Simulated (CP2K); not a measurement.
# CH3FO3W (SMILES C[O][W](=[O])(=[O])[F]), run twice

Aim: the energy of CH3FO3W at IPEA1-xTB.

Program for the calculation: CP2K 2026.2.

3 further runs of the same task are left out: 1 that didn't finish, 2 set aside as unsound or not needed.

## (1) Starting point

CH3FO3W has 9 atoms, charge 0, and is taken as a singlet. As SMILES, `C[O][W](=[O])(=[O])[F]`. The shape comes from GFN2-xTB, which is rough for such elements, and wasn't checked as a minimum. This is one conformer, not always the lowest.

Bond lengths: C1–O2 1.414 Å, O2–W3 1.822 Å, W3–O4 1.691 Å, W3–O5 1.691 Å, W3–F6 1.864 Å, C1–H7 1.097 Å, C1–H8 1.104 Å, C1–H9 1.098 Å. Some angles: C1–O2–W3 148.1°, O2–W3–O4 108.1°, O2–W3–O5 108.1°, O2–W3–F6 105.2°, O4–W3–O5 111.3°, O4–W3–F6 111.9°, O5–W3–F6 111.9°, O2–C1–H7 109.9°, O2–C1–H8 108.3°, O2–C1–H9 109.8°.

## (2) Try one

Input file molecule.xyz:

```xyz
9

C      0.145220    -1.293330     0.912880
O     -0.052830     0.046050     0.505570
W     -0.141210     1.250370    -0.859230
O     -1.368170     0.759940    -1.913980
O      1.360430     1.276080    -1.635670
F     -0.532550     2.880980    -0.045730
H     -0.679430    -1.612010     1.562340
H      0.176990    -1.928910     0.010270
H      1.091550    -1.379170     1.463550
```

Input file gas.inp:

```
&GLOBAL
 PROJECT_NAME gas
 RUN_TYPE ENERGY
 PRINT_LEVEL MEDIUM
&END
&FORCE_EVAL
 METHOD QUICKSTEP
 &DFT
  &QUICKSTEP
   METHOD XTB
   EPS_DEFAULT 1.0E-10
   &XTB
    GFN_TYPE TBLITE
    &TBLITE
     METHOD IPEA1
    &END
    CHECK_ATOMIC_CHARGES F
   &END
  &END
  &POISSON
   PERIODIC NONE
   POISSON_SOLVER ANALYTIC
  &END
  &SCF
   SCF_GUESS ATOMIC
   EPS_SCF 1.0E-07
   MAX_SCF 150
   ADDED_MOS 2
   &DIAGONALIZATION
    ALGORITHM STANDARD
   &END
   &MIXING
    METHOD DIRECT_P_MIXING
    ALPHA 0.4
   &END
   &SMEAR ON
    METHOD FERMI_DIRAC
    ELECTRONIC_TEMPERATURE [K] 300
   &END
  &END
  &PRINT
   &MOMENTS
    PERIODIC F
    REFERENCE COM
    MAX_MOMENT 1
   &END
   &MO ON
    ENERGIES T
    OCCUPATION_NUMBERS T
    NDIGITS 6
    &EACH
     QS_SCF 0
    &END
    ADD_LAST NUMERIC
   &END
   &HIRSHFELD OFF
   &END
  &END
 &END
 &SUBSYS
  &CELL
   ABC 14.7 16.8 15.5
   PERIODIC NONE
  &END
  &TOPOLOGY
   COORD_FILE_NAME molecule.xyz
   COORD_FILE_FORMAT XYZ
   &CENTER_COORDINATES
   &END
  &END
 &END
&END
```

The run is started by

```
$ OMP_NUM_THREADS=1 cp2k.psmp gas.inp > gas.out
```

Log:

```text
Possible matches for unknown subsection

 QUICKSTEP

   keyword UKS in section %__ROOT__%FORCE_EVAL%DFT score:  104
   keyword MULTIP in section %__ROOT__%FORCE_EVAL%DFT score:  104
   keyword ROKS in section %__ROOT__%FORCE_EVAL%DFT score:  103
   enum MULLIKEN in section %__ROOT__%FORCE_EVAL%DFT for keyword PLUS_U_METHOD score:  103
   keyword SUBCELLS in section %__ROOT__%FORCE_EVAL%DFT score:  103

 *******************************************************************************
 *   ___                                                                       *
 *  /   \                                                                      *
 * [ABORT]                                                                     *
 *  \___/               unknown subsection QUICKSTEP of section DFT            *
 *    |                                                                        *
 *  O/|                                                                        *
 * /| |                                                                        *
 * / \                                               input/input_parsing.F:192 *
 *******************************************************************************

 ===== Routine Calling Stack =====

            4 section_vals_parse
            3 section_vals_parse
            2 section_vals_parse
            1 read_input
```

Run time: 1.1 s. Hardware: 1 thread of Intel Xeon 6975P-C (Granite Rapids), shared host; peak memory 0.16 GiB.

## (3) Diagnosis

The input was rejected.

The log says `\___/               unknown subsection QUICKSTEP of section DFT`. What is wrong: unknown section.

## (4) Try two

molecule.xyz is that of step 2.

Input file calc.inp:

```
&GLOBAL
  PROJECT calc
  RUN_TYPE ENERGY
  PRINT_LEVEL MEDIUM
&END GLOBAL
&FORCE_EVAL
  METHOD Quickstep
  &DFT
    CHARGE 0
    MULTIPLICITY 1
    &QS
      METHOD XTB
      EPS_DEFAULT 1.0E-10
      &XTB
        GFN_TYPE TBLITE
        &TBLITE
          METHOD IPEA1
        &END TBLITE
        CHECK_ATOMIC_CHARGES F
      &END XTB
    &END QS
    ! no periodic images
    &POISSON
      PERIODIC NONE
      POISSON_SOLVER ANALYTIC
    &END POISSON
    &SCF
      SCF_GUESS ATOMIC
      EPS_SCF 1.0E-07
      MAX_SCF 150
      ADDED_MOS 2
      &DIAGONALIZATION
        ALGORITHM STANDARD
      &END DIAGONALIZATION
      &MIXING
        METHOD DIRECT_P_MIXING
        ALPHA 0.4
      &END MIXING
      &SMEAR ON
        METHOD FERMI_DIRAC
        ELECTRONIC_TEMPERATURE [K] 300
      &END SMEAR
    &END SCF
    &PRINT
      &MOMENTS
        PERIODIC F
        REFERENCE COM
        MAX_MOMENT 1
      &END MOMENTS
      &MO ON
        ENERGIES T
        OCCUPATION_NUMBERS T
        NDIGITS 6
        &EACH
          QS_SCF 0
        &END EACH
        ADD_LAST NUMERIC
      &END MO
      &HIRSHFELD OFF
      &END HIRSHFELD
    &END PRINT
  &END DFT
  ! structure
  &SUBSYS
    ! box in angstrom
    &CELL
      ABC [angstrom] 14.7 16.8 15.5
      PERIODIC NONE
    &END CELL
    &TOPOLOGY
      COORD_FILE_NAME molecule.xyz
      COORD_FILE_FORMAT XYZ
      &CENTER_COORDINATES
      &END CENTER_COORDINATES
    &END TOPOLOGY
  &END SUBSYS
&END FORCE_EVAL
```

The run is started by

```
$ OMP_NUM_THREADS=1 cp2k.psmp calc.inp > calc.out
```

Log:

```text
CP2K| version string:                                       CP2K version 2026.2
[...]
 GLOBAL| Method name                                                        CP2K
[...]
 GLOBAL| Run type                                                         ENERGY
[...]
                             - Atoms:                                          9
[...]
                             - Spherical basis functions:                     40
[...]
 Number of electrons:                                                         38
[...]
  *** SCF run converged in    21 steps ***
[...]
  Fermi energy:                                                -0.31813422207455
[...]
 TB_DIPOLE| Moment [Debye]          0.33469340      -3.48041665       2.82906047
 TB_DIPOLE| Derivative [a.u.]       0.00000000       0.00000000       0.00000000
[...]
 ENERGY| Total FORCE_EVAL ( QS ) energy [hartree]            -26.037814500546585
[...]
```

It took 1.1 s on 1 thread of Intel Xeon 6975P-C (Granite Rapids), shared host; peak memory 0.19 GiB.

## (5) What came out

Level: IPEA1-xTB.

| quantity | value |
| --- | --- |
| total energy | -26.03781 Eh |
| dipole moment (from atomic charges alone) | 4.50 D |
| HOMO energy | -13.59 eV |
| LUMO energy | -7.78 eV |
| HOMO–LUMO gap | 5.81 eV |

In words: The dipole comes from point charges on the atoms alone, without atomic dipoles, so it is partial.
